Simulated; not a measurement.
# Hf3Br: a trial structure relaxed, part 3 of 3

Where does Hf3Br go from the start given, anti-BiF3 (D0_3) type (Fm-3m, No. 225)?

DFT PBE, scalar-relativistic, plane waves, PAW.

## (7) Random kick, then relaxation (candidate A)

Atoms are moved at random (σ = 0.1 Å a coordinate) and the cell is strained at random by about 1.5 %.

input.yaml reads:

```yaml
crystal:
  lattice:
    - [-3.5184068234, 0.0203211931, -3.4772090499]
    - [-3.5447830587, -3.5130888095, 0.0466974284]
    - [-7.0915550299, 3.4683802937, 3.5116292399]
  atoms:
    - { symbol: Hf, position: [0.218321841, 0.2494405997, 0.258252004] }
    - { symbol: Hf, position: [0.7909020193, 0.7390977976, 0.7337263978] }
    - { symbol: Hf, position: [0.6152908313, 0.6313893018, 0.1023129939] }
    - { symbol: Hf, position: [0.1147660214, 0.1439350871, 0.6513418174] }
    - { symbol: Hf, position: [0.8801502659, 0.885020698, 0.3774635489] }
    - { symbol: Hf, position: [0.367682848, 0.3554948593, 0.8674488578] }
    - { symbol: Br, position: [1.0084648059, 1.0051274762, 0.0108747622] }
    - { symbol: Br, position: [0.5044213672, 0.4904941803, 0.4985796179] }
basis:
  ecutwfc: 420
kpoints:
  mp_grid: { grid: [6, 6, 6] }
hamiltonian:
  xc: pbe
scf:
  occupations: { method: gaussian, width: 0.1 }
output:
  forces: true
  stress: true
  eigenvalues: true
relax:
  adjacent_minimum: "off"
  f_tol: 0.015
  max_steps: 120
  cell: { stress_tol: 0.15 }
```

Launch:

```
$ dft run input.yaml --threads 1 --pin off --max-ram 2560MiB --backend cpu --events-out ev --progress --plain --runs-dir out
```

Output:

```text
Warning: RAYON_NUM_THREADS=1 ignored (pool sized by the plan → 1); use --threads N
Engine: dft, aarch64-unknown-linux-gnu
Pseudopotentials: kind: paw
Pseudopotential: Hf, paw, valence charge 26, recommended cutoff 420 eV (normal), Hf.paw
Pseudopotential: Br, paw, valence charge 7, recommended cutoff 420 eV (normal), Br.paw
Functional definition: PBE
  parameter kappa = 0.804
  parameter beta = 0.06672455060314922
  exchange = pbe_x(kappa = kappa, mu = beta*pi^2/3)
  correlation = pbe_c(beta = beta)
Crystal: 8 atoms, lattice volume = 173.601 Å³
Basis set: ecut = 420 eV, 3399 PW (Γ), exchange–correlation on 72×72×120 points (8 copies of the dense FFT grid, shifted against one another)
Bands: 102, of which v1, the nominal top of the filled ones, is band 85 counted from 1 (84 counted from 0)
Symmetry: 1 space group operations
Space group: P1 (ITA 1), of the structure as read, at distance tolerance 5.6e-5 Å
k-points: 112 of 216 (time reversal used)
Non-local potential: Hf, projectors of the file, l = 0: 3, l = 1: 2, l = 2: 2, l = 3: 3
Non-local potential: Br, projectors of the file, l = 0: 2, l = 1: 2, l = 2: 2
PAW form: soft (Blöchl's): semilocal exchange-correlation on the pseudo side does not see the compensation charge
PAW one-centre angular grid: Hf, 590 points (default); XC on 64 Gauss nodes
PAW one-centre angular grid: Br, 110 points (default); XC on 64 Gauss nodes
Initial density: superposition of atomic densities (neutral atoms: chi_scale 0, normalization atom), corrected by the library's trained network
Initial wavefunctions: pseudopotential atomic-orbital guess
Functional: x = pbe(κ = 0.804, μ = 0.2195149727645171), c = pbe(β = 0.06672455060314922)
SCF iter   1: F=—  HF=-99889.936445 eV  |F-HF|=—  |Δ(HF+E_count)|=         —  Δρ=7.60e-3  dr2=3.17e-1  ethr=1.77e-3  ⟨swp⟩=5.8  Hψ=36874  notcnv=0  defer=61
preconditioner: auto → Kerker (q_TF=auto, 2.719 Å⁻¹)  [metal: Δε(μ)=0.005 eV  Ē_g=16.499 eV  σ=0.100 eV  W_gap=0.03  n_scr=60 (ndim 8)  ℏωp=35.4 eV  f_vac=0.000  D(μ)=11.89/eV (n_scr^D=128)]
SCF iter   2: F=—  HF=-99889.908818 eV  |F-HF|=—  |Δ(HF+E_count)|=   2.76e-2  Δρ=4.45e-3  dr2=9.90e-2  ethr=1.87e-4  ⟨swp⟩=1.1  Hψ=13224  notcnv=0  defer=73
SCF iter   3: F=—  HF=-99889.896827 eV  |F-HF|=—  |Δ(HF+E_count)|=   1.20e-2  Δρ=1.38e-3  dr2=5.44e-3  ethr=5.82e-5  ⟨swp⟩=2.0  Hψ=16529  notcnv=0  defer=73
SCF iter   4: F=—  HF=-99889.892361 eV  |F-HF|=—  |Δ(HF+E_count)|=   4.47e-3  Δρ=7.67e-4  dr2=1.84e-3  ethr=3.20e-6  ⟨swp⟩=3.0  Hψ=20533  notcnv=0  defer=73
SCF iter   5: F=—  HF=-99889.892117 eV  |F-HF|=—  |Δ(HF+E_count)|=   2.44e-4  Δρ=1.97e-4  dr2=1.09e-4  ethr=1.08e-6  ⟨swp⟩=2.0  Hψ=19621  notcnv=0  defer=73
SCF iter   6: F=—  HF=-99889.892106 eV  |F-HF|=—  |Δ(HF+E_count)|=   1.11e-5  Δρ=9.90e-5  dr2=2.32e-5  ethr=6.44e-8  ⟨swp⟩=2.8  Hψ=20098  notcnv=0  defer=73
SCF iter   7: F=—  HF=-99889.891946 eV  |F-HF|=—  |Δ(HF+E_count)|=   1.59e-4  Δρ=4.87e-5  dr2=4.78e-6  ethr=1.36e-8  ⟨swp⟩=3.0  Hψ=20465  notcnv=0  defer=90
SCF iter   8: F=—  HF=-99889.891946 eV  |F-HF|=—  |Δ(HF+E_count)|=   4.15e-7  Δρ=1.37e-5  dr2=4.57e-7  ethr=2.81e-9  ⟨swp⟩=2.0  Hψ=19835  notcnv=0  defer=92
SCF iter   9: F=—  HF=-99889.891946 eV  |F-HF|=—  |Δ(HF+E_count)|=   1.16e-9  Δρ=4.56e-6  dr2=3.35e-8  ethr=5.88e-11  ⟨swp⟩=11.3  Hψ=62496  notcnv=0
SCF iter  10: F=-99889.891946 eV  HF=-99889.891946 eV  |F-HF|=6.69e-8  |Δ(HF+E_count)|=   4.69e-9  Δρ=3.05e-6  dr2=1.91e-8  ethr=1.97e-11  ⟨swp⟩=6.0  Hψ=43327  notcnv=0
SCF 1 converged in 10 iterations: F = -99889.891946 eV  dr2 = 1.91e-8
relax step   1: F+E_penalty+E_count = -99889.89194591 eV  Δ(F+E_penalty+E_count) = +0.000e0 eV  max|allowed force component| = 1.002e0 eV/Å  Δτ_max = 0.0000 Å  P = +2.943 GPa  Ω = 173.601 Å³  (10 SCF iters, dr2 threshold 1.00e-7 eV, accepted)
Crystal: 8 atoms, lattice volume = 181.323 Å³
Basis set: ecut = 420 eV, 3561 PW (Γ), exchange–correlation on 72×72×120 points (8 copies of the dense FFT grid, shifted against one another)
Initial density: handed on by an earlier stage of this run
Initial wavefunctions: those handed on with the density
SCF iter   1: F=—  HF=-99891.114235 eV  |F-HF|=—  |Δ(HF+E_count)|=         —  Δρ=3.20e-2  dr2=1.20e1  ethr=3.10e-3  ⟨swp⟩=6.9  Hψ=39390  notcnv=0  defer=25
preconditioner: auto → Kerker (q_TF=auto, 2.699 Å⁻¹)  [metal: Δε(μ)=0.002 eV  Ē_g=16.494 eV  σ=0.100 eV  W_gap=0.01  n_scr=60 (ndim 8)  ℏωp=34.7 eV  f_vac=0.000  D(μ)=11.46/eV (n_scr^D=120)]
SCF iter   2: F=—  HF=-99890.425647 eV  |F-HF|=—  |Δ(HF+E_count)|=   6.89e-1  Δρ=1.66e-2  dr2=2.82e0  ethr=3.10e-3  ⟨swp⟩=2.0  Hψ=13948  notcnv=0  defer=851
SCF iter   3: F=—  HF=-99890.199574 eV  |F-HF|=—  |Δ(HF+E_count)|=   2.26e-1  Δρ=4.02e-3  dr2=4.72e-2  ethr=1.66e-3  ⟨swp⟩=2.0  Hψ=14193  notcnv=0  defer=912
SCF iter   4: F=—  HF=-99890.166764 eV  |F-HF|=—  |Δ(HF+E_count)|=   3.28e-2  Δρ=2.86e-3  dr2=3.07e-2  ethr=2.77e-5  ⟨swp⟩=3.0  Hψ=20954  notcnv=0  defer=912
SCF iter   5: F=—  HF=-99890.161608 eV  |F-HF|=—  |Δ(HF+E_count)|=   5.16e-3  Δρ=1.20e-3  dr2=5.32e-3  ethr=1.81e-5  ⟨swp⟩=2.0  Hψ=16348  notcnv=0  defer=912
Step cancelled. What follows is not a result of the run: it is the report of the last solve that finished, which converged after 10 SCF iterations.
Free energy (F): -99889.891946 eV
Harris-Foulkes:  -99889.891946 eV  (|F-HF|=6.69e-8)
Internal energy: -99889.834350 eV  (E = F + TS)
E sigma→0 (E₀):  -99889.863148 eV
Entropy (-TS):   -0.057596 eV (-7.199 meV/atom)
Fermi energy:    17.874506 eV
--- Per-component energies (eV) ---
  E_band       = 28.833418
  E_kinetic    = 2823.159002
  E_local      = -34113.204447  (includes V_loc(G=0)·N_el)
  E_nonlocal   = -7324.688491
  E_hartree    = 15971.618357
  E_xc         = -2330.312411
  E_vxc        = -1806.235850  (∫ρ·V_xc dr)
  E_paw        = -46061.485266  (= ΣΔE_a)
  E_vpaw       = 8506.549107  (= ΣTr[D̂ρ^β])
  E_aug_tail   = -0.000007  (compensation charges beyond the density's cutoff)
  E_ewald      = -28854.921086
  E_smearing   = -0.057596  (= −TS)
  E_closure    = -0.000000  (closes the sum)
  Σ components = -99889.891946   (vs F -99889.891946, Δ=0.00e0)
--- Forces (eV/Å), atoms counted from 1 ---
  atom   1  Hf    -0.51789891    -0.45352247    -0.81850951
  atom   2  Hf    -0.16666895    -0.50327910     1.00216926
  atom   3  Hf    -0.02823098     0.29054968     0.43702402
  atom   4  Hf     0.48970734     0.31367246    -0.67331981
  atom   5  Hf     0.91009620    -0.09481267     0.19135715
  atom   6  Hf    -0.71588695     0.24985756    -0.43394164
  atom   7  Br    -0.04444783     0.15624283     0.30943876
  atom   8  Br     0.07334920     0.04130226    -0.01420028
  max |Σ_I F_I| component: 1.91e-5 eV/Å
--- Stress (GPa, compression-positive) ---
        3.523324       0.608313       0.374453
        0.608313       3.329834       0.083190
        0.374453       0.083190       1.976157
  P = ⅓ Tr σ = 2.9431 GPa (29.431 kbar)
--- Band table (eV; the first three rows and the last of 112) ---
  k-point 0: bands = ["-44.3442", "-44.2415", "-44.1601", "-44.1310", "-43.6169", "-43.2945", "-13.0755", "-13.0549", "-13.0445", "-13.0185", "-13.0064", "-12.9922", "-12.9485", "-12.8961", "-12.8875", "-12.8474", "-12.8337", "-12.7754", "-12.3099", "-12.2893", "-12.1787", "-12.0056", "-11.9478", "-11.8664", "0.2781", "0.5611", "5.6600", "5.6652", "5.6780", "5.6839", "5.6851", "5.6914", "5.6923", "5.7658", "5.7714", "5.7812", "5.7856", "5.7861", "5.7929", "5.7957", "5.8433", "5.8512", "5.8594", "5.8683", "5.8692", "5.8720", "5.8748", "5.8781", "5.8823", "5.8901", "5.8909", "5.8946", "5.9006", "5.9048", "6.3563", "6.3609", "6.3663", "6.3779", "6.3890", "6.3901", "6.4075", "6.6751", "6.6828", "6.6881", "6.6958", "6.7051", "6.7108", "6.7143", "10.6105", "11.5519", "11.6164", "11.6934", "11.7996", "11.9163", "12.9064", "15.5681", "15.6593", "16.1214", "16.3773", "17.1929", "17.3126", "17.3372", "17.5026", "17.6100", "17.7950", "17.8165", "17.9290", "18.5552", "18.9203", "19.2410", "19.4001", "19.5773", "19.6426", "19.7865", "19.8029", "20.6685", "20.7980", "20.9291", "21.8844", "22.0882", "22.2498", "22.3800"]
  k-point 1: bands = ["-44.3442", "-44.2415", "-44.1601", "-44.1310", "-43.6169", "-43.2945", "-13.0780", "-13.0590", "-13.0509", "-13.0197", "-13.0014", "-12.9829", "-12.9495", "-12.8992", "-12.8895", "-12.8413", "-12.8336", "-12.7727", "-12.3101", "-12.2908", "-12.1782", "-12.0061", "-11.9489", "-11.8664", "0.2840", "0.5562", "5.6601", "5.6652", "5.6780", "5.6839", "5.6851", "5.6914", "5.6923", "5.7659", "5.7714", "5.7812", "5.7856", "5.7861", "5.7929", "5.7957", "5.8434", "5.8512", "5.8594", "5.8683", "5.8693", "5.8720", "5.8748", "5.8781", "5.8823", "5.8901", "5.8909", "5.8946", "5.9006", "5.9048", "6.3562", "6.3609", "6.3663", "6.3778", "6.3890", "6.3901", "6.4075", "6.6751", "6.6828", "6.6880", "6.6958", "6.7050", "6.7108", "6.7143", "10.6352", "11.4621", "11.5494", "11.6396", "11.7909", "11.9144", "13.2509", "15.6172", "15.7065", "15.8362", "16.8403", "17.0166", "17.1092", "17.2054", "17.4310", "17.5394", "17.7482", "17.7938", "17.8743", "18.6003", "18.9384", "19.2478", "19.4523", "19.5492", "19.6591", "19.7478", "20.1961", "20.6458", "20.7938", "21.0692", "21.9016", "22.0651", "22.2222", "22.3488"]
  k-point 2: bands = ["-44.3442", "-44.2415", "-44.1600", "-44.1310", "-43.6169", "-43.2945", "-13.0865", "-13.0661", "-13.0534", "-13.0198", "-12.9979", "-12.9704", "-12.9505", "-12.9040", "-12.8907", "-12.8345", "-12.8320", "-12.7667", "-12.3104", "-12.2937", "-12.1773", "-12.0071", "-11.9511", "-11.8666", "0.2964", "0.5457", "5.6602", "5.6652", "5.6780", "5.6840", "5.6851", "5.6914", "5.6923", "5.7661", "5.7715", "5.7812", "5.7855", "5.7861", "5.7929", "5.7956", "5.8437", "5.8512", "5.8594", "5.8683", "5.8694", "5.8720", "5.8748", "5.8781", "5.8823", "5.8901", "5.8909", "5.8945", "5.9006", "5.9048", "6.3560", "6.3609", "6.3662", "6.3778", "6.3890", "6.3901", "6.4075", "6.6750", "6.6828", "6.6878", "6.6957", "6.7050", "6.7108", "6.7142", "10.7112", "11.1462", "11.5361", "11.6325", "11.7885", "11.9147", "13.9392", "15.2980", "15.9067", "15.9768", "16.6559", "16.7179", "16.8352", "17.1817", "17.4246", "17.5444", "17.6388", "17.7742", "17.8580", "18.6794", "18.9296", "19.0975", "19.4694", "19.5606", "19.7793", "19.9141", "20.4896", "20.7467", "20.9606", "21.3735", "21.9093", "22.0253", "22.1325", "22.3232"]
  k-point 111: bands = ["-44.3436", "-44.2399", "-44.1553", "-44.1340", "-43.6188", "-43.2968", "-13.1100", "-13.0948", "-13.0840", "-13.0629", "-13.0168", "-12.9899", "-12.9325", "-12.9152", "-12.9004", "-12.8219", "-12.7562", "-12.7018", "-12.2855", "-12.2738", "-12.2010", "-12.0225", "-11.9484", "-11.8781", "0.3865", "0.6165", "5.6582", "5.6643", "5.6765", "5.6832", "5.6853", "5.6908", "5.6926", "5.7653", "5.7717", "5.7806", "5.7857", "5.7860", "5.7930", "5.7958", "5.8437", "5.8508", "5.8595", "5.8657", "5.8673", "5.8702", "5.8731", "5.8772", "5.8815", "5.8881", "5.8923", "5.8961", "5.9039", "5.9081", "6.3561", "6.3600", "6.3666", "6.3779", "6.3858", "6.3893", "6.4071", "6.6748", "6.6817", "6.6869", "6.6953", "6.7041", "6.7101", "6.7146", "10.7280", "11.0012", "11.3876", "11.6375", "11.7913", "11.8930", "15.2063", "15.4726", "15.6825", "15.8761", "16.6601", "16.9597", "17.1434", "17.2147", "17.5661", "17.6583", "17.9064", "18.1434", "18.2939", "18.4382", "18.5728", "18.7069", "18.8594", "18.9492", "19.9052", "20.0976", "20.2057", "20.3460", "20.6995", "20.8527", "21.4130", "21.7625", "22.2941", "22.4378"]
End of that report.
Error: SIGTERM received: cancelled by the caller after 5 completed SCF iterations
```

Wall time 6.7 min (1 thread of Arm Neoverse V2, shared host).

Time ran out before the run ended; nothing from it is used below.

## (8) Results

The summary covers parts 1 to 3.

Formation energies count from the elements, computed with the same settings in runs not shown here.

Rows marked E are candidates relaxed earlier by the same steps.

| candidate | start | space group at the end | atoms | volume (Å³/atom) | energy above the lowest (meV/atom) | gap on the mesh (eV) | formation energy (eV/atom) |
| --- | --- | --- | --- | --- | --- | --- | --- |
| A | anti-BiF3 (D0_3) type (Fm-3m, No. 225) | Fm-3m | 4 | 22.12 | 0.0 | 0.00 | +0.537 |
| E1 | Li3N type (P6/mmm, No. 191) | P6/mmm | 4 | 26.73 | 556.9 | 0.00 | +1.094 |

A (Fm-3m) is lowest, 557 meV/atom under E1. Other structures, not tried here, may lie lower. The lowest formation energy here, +0.54 eV/atom, is positive, so the elements lie lower than the structures tried; another structure of the compound can lie lower. The runs treat Hf without spin-orbit coupling. Spin polarisation is off in the runs that give these values; a magnetic solution could lie lower.
